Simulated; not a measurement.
# GaPt2: the cost of one run

Program: an electronic-structure code. Level of theory: DFT PBE, scalar-relativistic, plane waves, PAW. These are calculated values, not measurements.

## (1) Starting point

It takes space group R-3m (No. 166, trigonal). The conventional cell has a = 3.361 Å, b = 3.361 Å, c = 15.226 Å, α = 90.00°, β = 90.00°, γ = 120.00°. Ga (site symmetry -3m) has 6 Pt at 2.32 Å as nearest neighbours. Pt (site symmetry 3m) has 3 Ga at 2.32 Å as nearest neighbours.

As a file:

```cif
data_structure
_symmetry_space_group_name_H-M 'P 1'
_symmetry_Int_Tables_number 1
_cell_length_a 5.4337
_cell_length_b 5.4337
_cell_length_c 5.4337
_cell_angle_alpha 36.030
_cell_angle_beta 36.030
_cell_angle_gamma 36.030
_cell_volume 49.65
loop_
_atom_site_label
_atom_site_type_symbol
_atom_site_fract_x
_atom_site_fract_y
_atom_site_fract_z
_atom_site_occupancy
Ga1 Ga 0.00000 0.00000 0.00000 1
Pt1 Pt 0.75000 0.75000 0.75000 1
Pt2 Pt 0.25000 0.25000 0.25000 1
```

This is candidate A: cadmium chloride type (R-3m, No. 166).

(A quick probe on a coarse mesh, which set the mesh and smearing, is not shown.)

## (3) A loose first relaxation (candidate A)

File input.yaml:

```yaml
crystal:
  lattice:
    - [1.6804456279, 0.9702057356, 5.0753756759]
    - [-1.6804456279, 0.9702057356, 5.0753756759]
    - [0.0, -1.9404114713, 5.0753756759]
  atoms:
    - { symbol: Ga, position: [0.0, 0.0, 0.0] }
    - { symbol: Pt, position: [0.75, 0.75, 0.75] }
    - { symbol: Pt, position: [0.25, 0.25, 0.25] }
basis:
  ecutwfc: 420
kpoints:
  mp_grid: { grid: [6, 6, 6] }
hamiltonian:
  xc: pbe
scf:
  occupations: { method: gaussian, width: 0.1 }
  lower_state_search: "off"
output:
  forces: true
  stress: true
  eigenvalues: true
relax:
  adjacent_minimum: "off"
  f_tol: 0.04
  max_steps: 70
  cell: { stress_tol: 0.4 }
```

Command:

```bash
dft run input.yaml --threads 1 --pin off --max-ram 2560MiB --backend cpu --events-out ev --progress --plain --runs-dir out
```

**Question.** How long does this run take on 1 thread of Arm Neoverse V1, shared host, and how much memory does it need?

About 17 s, with a peak of 0.35 GiB.
